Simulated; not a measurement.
# SVWN5/6-311+G(d,p) run of BH5N2 (SMILES NBN)

Aim: the electronic atomisation energy of BH5N2 at SVWN5/6-311+G**, from 4 runs. 

The calculation is run with an electronic-structure code.

## 1. Starting point

The species is BH5N2 (8 atoms), typed as a singlet with charge 0. As SMILES, `NBN`. The coordinates come from a PBE0-D4/def2-TZVP relaxation.

Bond lengths: N1–B2 1.409 Å, B2–N3 1.409 Å, N1–H4 1.005 Å, N1–H5 1.002 Å, B2–H6 1.200 Å, N3–H7 1.003 Å, N3–H8 1.005 Å. Angles: N1–B2–N3 122.9°, N1–B2–H6 118.5°, N3–B2–H6 118.5°, B2–N1–H4 124.5°, B2–N1–H5 121.9°, B2–N3–H7 121.9°, B2–N3–H8 124.5°, H4–N1–H5 113.6°, H7–N3–H8 113.6°.

## 2. A single-point energy at SVWN5/6-311+G(d,p)

The input, job.yaml:

```yaml
crystal:
  periodic: [false, false, false]
  atoms:
    - {symbol: "N", position_ang: [-0.971000, 0.516500, -0.581100]}
    - {symbol: B, position_ang: [0.194200, 0.386600, 0.200500]}
    - {symbol: N, position_ang: [0.848200, -0.845200, 0.401400]}
    - {symbol: H, position_ang: [-1.426800, -0.244500, -1.053400]}
    - {symbol: H, position_ang: [-1.423900, 1.400900, -0.713700]}
    - {symbol: H, position_ang: [0.649700, 1.368600, 0.718000]}
    - {symbol: H, position_ang: [1.676700, -0.919800, 0.960900]}
    - {symbol: H, position_ang: [0.545000, -1.720300, 0.011600]}
basis:
  gaussian:
    orbitals: 6-311+G_st__st_.json
magnetization:
  spin_polarized: false
  initial_magnetization: 0
hamiltonian:
  xc: {name: SVWN5}
accuracy: high
output: {orbitals: {seedname: orbitals}}
```

The basis set 6-311+G** is read from a file made from the Basis Set Exchange's data (not shown).

Launch:

```bash
$ dft run job.yaml --threads 1 --pin off --max-ram 3480MiB --events-out events.jsonl --progress --plain --runs-dir runs
```

What it wrote:

```text
Warning: RAYON_NUM_THREADS=1 ignored (pool sized by the plan → 1); use --threads N
Functional definition: SVWN5
  name "SVWN5"
  exchange = slater_x
  correlation = vwn5_c
1919 factors; integrals over basis functions are off by at most 3.4e-9 eV
mean field evaluation 1: about -3691.0834 eV, gradient 9.5e1 eV
mean field evaluation 2: about -3617.2026 eV, gradient 1.7e2 eV
mean field evaluation 4: about -3708.4305 eV, gradient 3.5e0 eV
mean field evaluation 8: about -3708.4580 eV, gradient 1.2e-1 eV
mean field evaluation 16: about -3708.4580 eV, gradient 1.6e-6 eV
mean field -3708.45801450 eV, -136.2833183499 hartree, gradient 1.8e-8 eV, S^2 0.000000; 0 other end points of the search recorded, 0 dependent functions left out
reference -3708.45801937 eV, -136.2833185286 hartree; 12, 12 occupied and 84, 84 virtual orbitals, 1919 factors
Total energy: -3708.45801937 eV, -136.2833185286 hartree
```

Wall time 2.1 s (1 thread of Intel Xeon 6975P-C (Granite Rapids), shared host); peak memory 0.24 GiB.

## 3. The B atom

The input, run.yaml:

```yaml
crystal:
  periodic: [false, false, false]
  atoms:
    - {symbol: B, position_ang: [0.000000, 0.000000, 0.000000]}
basis:
  gaussian: {orbitals: 6-311+G_st__st_.json}
accuracy: high
magnetization: {spin_polarized: true, initial_magnetization: 1}
hamiltonian: {xc: {name: SVWN5}}
```

The basis set 6-311+G** is read from a file made from the Basis Set Exchange's data (not shown).

Launch:

```bash
$ dft run run.yaml --threads 1 --pin off --max-ram 3480MiB --events-out events.jsonl --progress --plain --runs-dir runs
```

What it wrote:

```text
Warning: RAYON_NUM_THREADS=1 ignored (pool sized by the plan → 1); use --threads N
[... 4 set-up lines as earlier in the session ...]
166 factors; integrals over basis functions are off by at most 2.7e-9 eV
mean field evaluation 1: about -662.5413 eV, gradient 3.4e0 eV
mean field evaluation 2: about -662.6259 eV, gradient 2.0e0 eV
mean field evaluation 4: about -662.6624 eV, gradient 1.3e-1 eV
mean field evaluation 8: about -662.6610 eV, gradient 2.2e-4 eV
mean field evaluation 16: about -662.6116 eV, gradient 2.5e0 eV
mean field evaluation 32: about -662.6649 eV, gradient 2.7e-2 eV
mean field -662.66096258 eV, -24.3523412070 hartree, gradient 5.9e-9 eV, S^2 0.751374; 2 other end points of the search recorded, 0 dependent functions left out
reference -662.66096578 eV, -24.3523413246 hartree; 3, 2 occupied and 19, 20 virtual orbitals, 166 factors
Total energy: -662.66096578 eV, -24.3523413246 hartree
```

Run time: 0.22 s. Hardware: 1 thread of Intel Xeon 6975P-C (Granite Rapids), shared host.

## 4. The H atom, same level

The input, molecule.yaml:

```yaml
crystal:
  periodic: [false, false, false]
  atoms:
    - {symbol: H, position_ang: [0.000000, 0.000000, 0.000000]}
basis:
  gaussian:
    orbitals: 6-311+G_st__st_.json
accuracy: high
hamiltonian:
  xc: {name: SVWN5}
magnetization:
  spin_polarized: true
  initial_magnetization: 1
```

The basis set 6-311+G** is read from a file made from the Basis Set Exchange's data (not shown).

Run the same way, it converges to -0.47835 Eh (log not shown).

## 5. The N atom at the same level

The input, molecule.yaml:

```yaml
crystal:
  periodic: [false, false, false]
  atoms:
    - {symbol: "N", position_ang: [0.000000, 0.000000, 0.000000]}
basis:
  gaussian:
    orbitals: 6-311+G_st__st_.json
hamiltonian:
  xc: {name: SVWN5}
accuracy: high
magnetization:
  spin_polarized: true
  initial_magnetization: 3
```

The basis set 6-311+G** is read from a file made from the Basis Set Exchange's data (not shown).

Run the same way, it converges to -54.12937 Eh (log not shown).

## 6. Outcome

Level: SVWN5/6-311+G**.

| quantity | value |
| --- | --- |
| molecule: total energy | -136.28332 Eh |
| molecule: HOMO energy | -5.72 eV |
| molecule: LUMO energy | -0.43 eV |
| molecule: HOMO–LUMO gap | 5.29 eV |
| B atom: total energy | -24.35234 Eh |
| B atom: ⟨S²⟩ | 0.751 |
| H atom: total energy | -0.47835 Eh |
| H atom: ⟨S²⟩ | 0.750 |
| N atom: total energy | -54.12937 Eh |
| N atom: ⟨S²⟩ | 3.753 |
| electronic atomisation energy | 34.844 eV |

Taking the molecule apart into free atoms costs 34.84 eV (804 kcal/mol), before zero-point energy and without spin-orbit coupling.
